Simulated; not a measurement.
# RbCoW4: one candidate structure, part 3 of 3

Where does RbCoW4 go from the start given, MgInCu4 type (F-43m, No. 216)?

DFT PBE, scalar-relativistic, plane waves, PAW. Earlier steps stand in the parts before.

**5. Changing settings: mp_grid.grid [4, 4, 4], accuracy high, ecutwfc left out**


Input file input.yaml:

```yaml
crystal:
  lattice:
    - [0.0, 3.8474899748, 3.8474899748]
    - [3.8474899748, 0.0, 3.8474899748]
    - [3.8474899748, 3.8474899748, 0.0]
  atoms:
    - { symbol: Rb, position: [0.0, 0.0, 0.0] }
    - { symbol: Co, position: [0.25, 0.25, 0.25], spin: 1.96 }
    - { symbol: W, position: [0.1230534652, 0.6256488449, 0.6256488449] }
    - { symbol: W, position: [0.6256488449, 0.6256488449, 0.6256488449] }
    - { symbol: W, position: [0.6256488449, 0.1230534652, 0.6256488449] }
    - { symbol: W, position: [0.6256488449, 0.6256488449, 0.1230534652] }
kpoints:
  mp_grid: { grid: [4, 4, 4] }
hamiltonian:
  xc: pbe
scf:
  occupations: { method: gaussian, width: 0.1 }
output:
  forces: true
  eigenvalues: true
  stress: true
magnetization:
  spin_polarized: true
accuracy: high
```

Started as:

```
dft run input.yaml --threads 1 --pin off --max-ram 2560MiB --backend cpu --events-out ev --progress --plain --runs-dir out
```

Standard output:

```text
Warning: RAYON_NUM_THREADS=1 ignored (pool sized by the plan → 1); use --threads N
Engine: dft, aarch64-unknown-linux-gnu
Pseudopotentials: kind: paw
Pseudopotential: Rb, paw, valence charge 9, recommended cutoff 420 eV (normal), Rb.paw
Pseudopotential: Co, paw, valence charge 17, recommended cutoff 420 eV (normal), Co.paw
Pseudopotential: W, paw, valence charge 14, recommended cutoff 420 eV (normal), W.paw
Functional definition: PBE
  parameter kappa = 0.804
  parameter beta = 0.06672455060314922
  exchange = pbe_x(kappa = kappa, mu = beta*pi^2/3)
  correlation = pbe_c(beta = beta)
Crystal: 6 atoms, lattice volume = 113.910 Å³
Basis set: ecut = 420 eV, 2229 PW (Γ), exchange–correlation on 90×90×90 points (8 copies of the dense FFT grid, shifted against one another)
Bands: 51, of which v1, the nominal top of the filled ones, is band 41 counted from 1 (40 counted from 0)
Symmetry: 24 space group operations
Space group: F-43m (ITA 216), of the structure as read, at distance tolerance 4.8e-5 Å
Magnetic group: BNS 216.74 (UNI 1576), of the structure as read, at distance tolerance 4.8e-5 Å
k-points: 8 of 64 (time reversal used)
Non-local potential: Rb, projectors of the file, l = 0: 3, l = 1: 2, l = 2: 2
Non-local potential: Co, projectors of the file, l = 0: 3, l = 1: 2, l = 2: 3, l = 3: 1
Non-local potential: W, projectors of the file, l = 0: 3, l = 1: 2, l = 2: 2, l = 3: 1
PAW form: soft (Blöchl's): semilocal exchange-correlation on the pseudo side does not see the compensation charge
PAW one-centre angular grid: Rb, 110 points (default); XC on 64 Gauss nodes
PAW one-centre angular grid: Co, 590 points (default); XC on 64 Gauss nodes
PAW one-centre angular grid: W, 590 points (default); XC on 64 Gauss nodes
Initial density: superposition of atomic densities (chi_scale 0.1, normalization cell, long waves kept (reshape's long-wave potential 0.00 eV rms))
Starting moments: Σ|m| = 1.96 μB on 1 of 6 sites
Initial wavefunctions: pseudopotential atomic-orbital guess
Functional: x = pbe(κ = 0.804, μ = 0.2195149727645171), c = pbe(β = 0.06672455060314922)
SCF iter   1: F=—  HF=-49925.382628 eV  |F-HF|=—  |Δ(HF+E_count)|=         —  Δρ=6.75e-2 (↑3.09e-2 ↓6.75e-2)  dr2=9.23e0  dr2_m=5.61e-1  M=2.160 μB ∫|m|=2.636 μB  β_m=0.30  ethr=3.10e-3  ⟨swp⟩=5.7  Hψ=2902  notcnv=0
Mixer restart at iter 1: flushing history
preconditioner: auto → Kerker (q_TF=auto, 2.583 Å⁻¹)  [metal: Δε(μ)=0.058 eV  Ē_g=5.557 eV  σ=0.100 eV  W_gap=0.31  n_scr=26 (ndim 8)  ℏωp=22.0 eV  f_vac=0.000  D(μ)=4.48/eV (n_scr^D=26)]
spin=Collinear: Kerker preconditioning applied to the charge; magnetization (m = ρ↑ − ρ↓) channel mixes plain (no charge-response kernel on spin).
SCF iter   2: F=—  HF=-49923.611138 eV  |F-HF|=—  |Δ(HF+E_count)|=    1.77e0  Δρ=2.46e-2 (↑2.39e-2 ↓2.46e-2)  dr2=2.24e0  dr2_m=1.93e-1  M=2.076 μB ∫|m|=2.493 μB  β_m=0.37  ethr=3.10e-3  ⟨swp⟩=2.0  Hψ=1696  notcnv=0  defer=64
preconditioner: auto → Resta (q_TF=auto, 2.583 Å⁻¹)  ε∞=17.4  [insulator: Δε(μ)=0.107 eV  Ē_g=5.441 eV  σ=0.100 eV  W_gap=0.53  n_scr=26 (ndim 8)  ℏωp=22.0 eV  f_vac=0.000  D(μ)=3.81/eV (n_scr^D=26)  ε∞_Penn≈17.4]
spin=Collinear: Resta preconditioning applied to the charge; magnetization (m = ρ↑ − ρ↓) channel mixes plain (no charge-response kernel on spin).
SCF iter   3: F=—  HF=-49923.212757 eV  |F-HF|=—  |Δ(HF+E_count)|=   3.98e-1  Δρ=1.24e-2 (↑1.20e-2 ↓1.24e-2)  dr2=7.12e-1  dr2_m=1.43e-2  M=2.048 μB ∫|m|=2.437 μB  β_m=0.50  ethr=2.73e-3  ⟨swp⟩=2.5  Hψ=1165  notcnv=0  defer=59
SCF iter   4: F=—  HF=-49923.209822 eV  |F-HF|=—  |Δ(HF+E_count)|=   2.94e-3  Δρ=1.76e-2 (↑3.59e-3 ↓1.76e-2)  dr2=2.83e-1  dr2_m=8.70e-2  M=1.896 μB ∫|m|=2.274 μB  β_m=0.42  ethr=8.69e-4  ⟨swp⟩=3.0  Hψ=1259  notcnv=0  defer=59
SCF iter   5: F=—  HF=-49923.320125 eV  |F-HF|=—  |Δ(HF+E_count)|=   1.10e-1  Δρ=3.02e-3 (↑3.02e-3 ↓2.97e-3)  dr2=2.40e-2  dr2_m=4.41e-4  M=1.885 μB ∫|m|=2.260 μB  β_m=0.60  ethr=3.45e-4  ⟨swp⟩=2.4  Hψ=1713  notcnv=0  defer=45
SCF iter   6: F=—  HF=-49923.320233 eV  |F-HF|=—  |Δ(HF+E_count)|=   1.07e-4  Δρ=1.36e-3 (↑1.13e-3 ↓1.36e-3)  dr2=3.21e-3  dr2_m=1.33e-4  M=1.860 μB ∫|m|=2.233 μB  β_m=0.80  ethr=2.93e-5  ⟨swp⟩=2.0  Hψ=1077  notcnv=0  defer=45
SCF iter   7: F=—  HF=-49923.320177 eV  |F-HF|=—  |Δ(HF+E_count)|=   5.61e-5  Δρ=9.60e-4 (↑2.41e-4 ↓9.60e-4)  dr2=1.10e-3  dr2_m=1.88e-4  M=1.885 μB ∫|m|=2.256 μB  β_m=0.78  ethr=3.91e-6  ⟨swp⟩=2.0  Hψ=1466  notcnv=0  defer=45
SCF iter   8: F=—  HF=-49923.320172 eV  |F-HF|=—  |Δ(HF+E_count)|=   4.74e-6  Δρ=1.10e-4 (↑9.78e-5 ↓1.10e-4)  dr2=2.17e-5  dr2_m=5.38e-6  M=1.889 μB ∫|m|=2.259 μB  β_m=0.89  ethr=1.34e-6  ⟨swp⟩=2.0  Hψ=1007  notcnv=0  defer=45
SCF iter   9: F=—  HF=-49923.320188 eV  |F-HF|=—  |Δ(HF+E_count)|=   1.65e-5  Δρ=5.31e-5 (↑5.31e-5 ↓3.74e-5)  dr2=2.99e-6  dr2_m=1.24e-6  M=1.894 μB ∫|m|=2.263 μB  β_m=0.94  ethr=2.65e-8  ⟨swp⟩=2.0  Hψ=1106  notcnv=0  defer=45
SCF iter  10: F=—  HF=-49923.320191 eV  |F-HF|=—  |Δ(HF+E_count)|=   3.01e-6  Δρ=1.65e-5 (↑1.65e-5 ↓1.65e-5)  dr2=4.81e-7  dr2_m=9.82e-8  M=1.898 μB ∫|m|=2.267 μB  β_m=0.94  ethr=3.64e-9  ⟨swp⟩=2.1  Hψ=1399  notcnv=0  defer=45
SCF iter  11: F=—  HF=-49923.320192 eV  |F-HF|=—  |Δ(HF+E_count)|=   1.71e-7  Δρ=6.31e-6 (↑5.41e-6 ↓6.31e-6)  dr2=9.68e-9  dr2_m=3.31e-8  M=1.898 μB ∫|m|=2.267 μB  β_m=0.97  ethr=5.87e-10  ⟨swp⟩=2.0  Hψ=1161  notcnv=0  defer=45
SCF iter  12: F=—  HF=-49923.320192 eV  |F-HF|=—  |Δ(HF+E_count)|=   1.07e-7  Δρ=4.04e-6 (↑1.26e-6 ↓4.04e-6)  dr2=1.87e-8  dr2_m=4.44e-9  M=1.899 μB ∫|m|=2.268 μB  β_m=0.99  ethr=1.18e-11  ⟨swp⟩=3.1  Hψ=1658  notcnv=0  defer=45
iter 13 met the thresholds in force, and the SCF goes on for the forces or the stress (scf.convergence.dr2_threshold)
SCF iter  13: F=-49923.320192 eV  HF=-49923.320192 eV  |F-HF|=3.38e-8  |Δ(HF+E_count)|=   6.95e-9  Δρ=5.51e-6 (↑4.98e-7 ↓5.51e-6)  dr2=4.01e-8  dr2_m=7.56e-9  M=1.899 μB ∫|m|=2.268 μB  β_m=0.99  ethr=1.18e-11  ⟨swp⟩=8.0  Hψ=2842  notcnv=0
SCF iter  14: F=—  HF=-49923.320192 eV  |F-HF|=—  |Δ(HF+E_count)|=  8.15e-10  Δρ=8.07e-7 (↑1.37e-7 ↓8.07e-7)  dr2=7.59e-10  dr2_m=1.96e-10  M=1.899 μB ∫|m|=2.268 μB  β_m=1.00  ethr=1.18e-11  ⟨swp⟩=1.1  Hψ=818  notcnv=0
SCF iter  15: F=—  HF=-49923.320192 eV  |F-HF|=—  |Δ(HF+E_count)|=  7.28e-12  Δρ=1.71e-7 (↑4.59e-8 ↓1.71e-7)  dr2=1.62e-11  dr2_m=1.16e-11  M=1.899 μB ∫|m|=2.268 μB  β_m=1.00  ethr=1.00e-12  ⟨swp⟩=2.0  Hψ=994  notcnv=0
SCF iter  16: F=—  HF=-49923.320192 eV  |F-HF|=—  |Δ(HF+E_count)|=    0.00e0  Δρ=1.36e-7 (↑8.99e-9 ↓1.36e-7)  dr2=2.23e-11  dr2_m=4.84e-12  M=1.899 μB ∫|m|=2.268 μB  β_m=0.80  ethr=1.00e-12  ⟨swp⟩=1.0  Hψ=816  notcnv=0
SCF iter  17: F=—  HF=-49923.320192 eV  |F-HF|=—  |Δ(HF+E_count)|=  1.46e-11  Δρ=8.72e-8 (↑1.32e-8 ↓8.72e-8)  dr2=7.48e-12  dr2_m=2.54e-12  M=1.899 μB ∫|m|=2.268 μB  β_m=0.88  ethr=1.00e-12  ⟨swp⟩=1.0  Hψ=816  notcnv=0
SCF iter  18: F=-49923.320192 eV  HF=-49923.320192 eV  |F-HF|=7.28e-12  |Δ(HF+E_count)|=  1.46e-11  Δρ=7.86e-8 (↑1.73e-8 ↓7.86e-8)  dr2=1.08e-11  dr2_m=1.00e-12  M=1.899 μB ∫|m|=2.268 μB  ethr=1.00e-12  ⟨swp⟩=1.6  Hψ=1753  notcnv=0
SCF 1 converged in 18 iterations: F = -49923.320192 eV  dr2 = 1.08e-11
SCF converged after 18 iterations
Magnetization: 1.8993 μB (41.9497 up, 40.0503 down)
Absolute magnetization: 2.2733 μB (∫|ρ↑−ρ↓|, with the PAW one-centre terms)
Spin contamination: 0.3375 ħ² per cell (⟨S²⟩ above its minimum at these occupations)
Per-site moments (μB) at R_I (Å): [(0.004080655018033011, 1.3153289030718782), (1.7720064905735642, 1.3165708540770633), (0.04751620419815442, 1.1164165415158263), (0.0475162041981546, 1.1164165415158263), (0.04751620419815452, 1.1164165415158263), (0.047516204198154235, 1.1164165415158263)]
Free energy (F): -49923.320192 eV
Harris-Foulkes:  -49923.320192 eV  (|F-HF|=7.28e-12)
Internal energy: -49923.286598 eV  (E = F + TS)
E sigma→0 (E₀):  -49923.303395 eV
Entropy (-TS):   -0.033594 eV (-5.599 meV/atom)
Fermi energy:    15.826866 eV
--- Per-component energies (eV) ---
  E_band       = -927.423649
  E_kinetic    = 2433.625745
  E_local      = -7373.285289  (includes V_loc(G=0)·N_el)
  E_nonlocal   = 645.142075
  E_hartree    = 2840.742392
  E_xc         = -1348.832455
  E_vxc        = -1286.265569  (∫ρ·V_xc dr)
  E_paw        = -38385.799127  (= ΣΔE_a)
  E_vpaw       = -1028.125033  (= ΣTr[D̂ρ^β])
  E_aug_tail   = -0.000154  (compensation charges beyond the density's cutoff)
  E_ewald      = -8734.879785
  E_smearing   = -0.033594  (= −TS)
  E_closure    = 0.000000  (closes the sum)
  Σ components = -49923.320192   (vs F -49923.320192, Δ=0.00e0)
--- Forces (eV/Å), atoms counted from 1 ---
  atom   1  Rb     0.00000000    -0.00000000    -0.00000000
  atom   2  Co     0.00000000     0.00000000     0.00000000
  atom   3  W     -0.08552568     0.08552568     0.08552568
  atom   4  W     -0.08552568    -0.08552568    -0.08552568
  atom   5  W      0.08552568    -0.08552568     0.08552568
  atom   6  W      0.08552568     0.08552568    -0.08552568
  max |Σ_I F_I| component: 6.94e-17 eV/Å
--- Stress (GPa, compression-positive) ---
        0.199343       0.000000       0.000000
       -0.000000       0.199343      -0.000000
        0.000000      -0.000000       0.199343
  P = ⅓ Tr σ = 0.1993 GPa (1.993 kbar)
--- Band table (eV; the first three rows and the last of 16) ---
  k-point 0 ↑: bands = ["-80.0190", "-57.8655", "-57.7361", "-57.7361", "-57.7361", "-43.2806", "-43.2806", "-43.2806", "-22.9729", "-22.4320", "-22.4320", "-22.4320", "-22.2687", "-22.2687", "-21.7579", "-21.7579", "-21.7579", "-21.4615", "-21.4615", "-21.4615", "-10.1537", "5.1932", "5.1932", "5.1932", "8.2762", "10.9216", "11.6910", "11.6910", "11.6910", "13.3089", "13.3089", "13.6245", "13.6245", "13.6245", "13.7801", "13.7801", "13.9777", "13.9777", "13.9777", "17.7725", "17.7725", "17.7725", "18.0975", "18.0975", "18.0975", "18.2478", "18.2522", "18.2522", "18.5049", "18.5049", "18.5049"]
  k-point 1 ↑: bands = ["-80.0190", "-57.8522", "-57.7497", "-57.7361", "-57.7361", "-43.2806", "-43.2806", "-43.2806", "-22.8540", "-22.3841", "-22.3841", "-22.3830", "-22.2274", "-22.2274", "-21.8336", "-21.8336", "-21.7578", "-21.6565", "-21.4833", "-21.4833", "-10.1479", "5.0686", "5.2121", "5.2121", "9.0363", "11.3721", "12.0062", "12.0351", "12.0351", "13.0921", "13.3586", "13.3586", "13.6393", "13.6393", "13.9100", "13.9100", "14.0147", "14.4374", "14.4374", "16.4242", "16.6264", "16.6264", "16.7032", "17.1580", "17.1580", "17.9958", "18.2374", "18.2374", "18.8178", "18.8178", "18.8675"]
  k-point 2 ↑: bands = ["-80.0190", "-57.8336", "-57.7685", "-57.7361", "-57.7361", "-43.2806", "-43.2806", "-43.2806", "-22.7327", "-22.3534", "-22.3534", "-22.1754", "-22.0740", "-22.0740", "-22.0124", "-22.0096", "-22.0096", "-21.7577", "-21.4997", "-21.4997", "-10.1421", "4.9741", "5.2310", "5.2310", "9.9904", "11.6586", "12.3874", "12.3874", "12.7187", "13.0809", "13.4074", "13.4074", "13.7495", "13.7495", "13.8658", "14.2763", "14.2763", "14.6603", "15.3179", "15.3179", "15.4104", "15.6999", "15.6999", "15.8354", "15.8354", "17.8989", "18.0919", "18.0919", "18.5762", "18.5762", "18.7123"]
  k-point 7 ↓: bands = ["-77.9650", "-57.7816", "-57.7731", "-57.7124", "-57.7124", "-41.2716", "-41.2716", "-41.2716", "-22.4379", "-22.4061", "-22.2420", "-22.2301", "-22.0504", "-22.0354", "-22.0151", "-22.0073", "-21.8216", "-21.8192", "-21.5632", "-21.5621", "-10.1356", "5.0947", "5.1712", "5.1812", "11.3066", "11.5823", "12.1501", "13.2416", "13.4261", "13.5358", "13.5741", "13.8349", "14.2319", "14.2757", "14.3712", "14.6671", "15.0780", "15.1765", "15.2688", "15.6386", "15.6986", "15.8989", "16.0862", "16.5929", "16.9149", "16.9334", "17.3329", "17.4314", "17.6374", "18.9621", "19.0198"]
```

Run time: 21 s. Hardware: 1 thread of Arm Neoverse V1, shared host; peak memory 0.42 GiB.

```tsv
run	ending	energy change	pressure (GPa)	gap (eV)	abs. moment (μB)	force (eV/Å)	cycles	time
step 4	converged	0	0.0	0.00	2.05	0.00	-	4.7 min
variant	converged	-2.8 meV/atom	0.2	0.00	2.27	0.15	18	21 s
```

Changing the k-point mesh and accuracy level moves the energy by -2.8 meV/atom, and the absolute moment goes from 2.05 to 2.27 μB and the largest force goes from 0.00 to 0.15 eV/Å.

**6. Results**

This closing draws on all 3 parts. Changes of volume or cell count from the first structure of part 1.

Formation energies count from the elements, computed with the same settings in runs not shown here.

```
                          quantity                                                                      value
               cell (conventional)  a = 7.695 Å, b = 7.695 Å, c = 7.695 Å, α = 90.00°, β = 90.00°, γ = 90.00°
                       space group                                                            F-43m (No. 216)
                            volume                                                              18.99 Å³/atom
                   gap on the mesh                                                               none (metal)
formation energy from the elements                                                             +1.586 eV/atom
                    largest moment                                                                    1.70 μB
```

The space group stayed F-43m, and from the first guess the volume went from 18.12 to 18.99 Å³/atom. The formation energy of +1.59 eV/atom is positive, so the elements lie lower than this structure; another structure of the compound can lie lower. Spin-orbit coupling is left out for W.
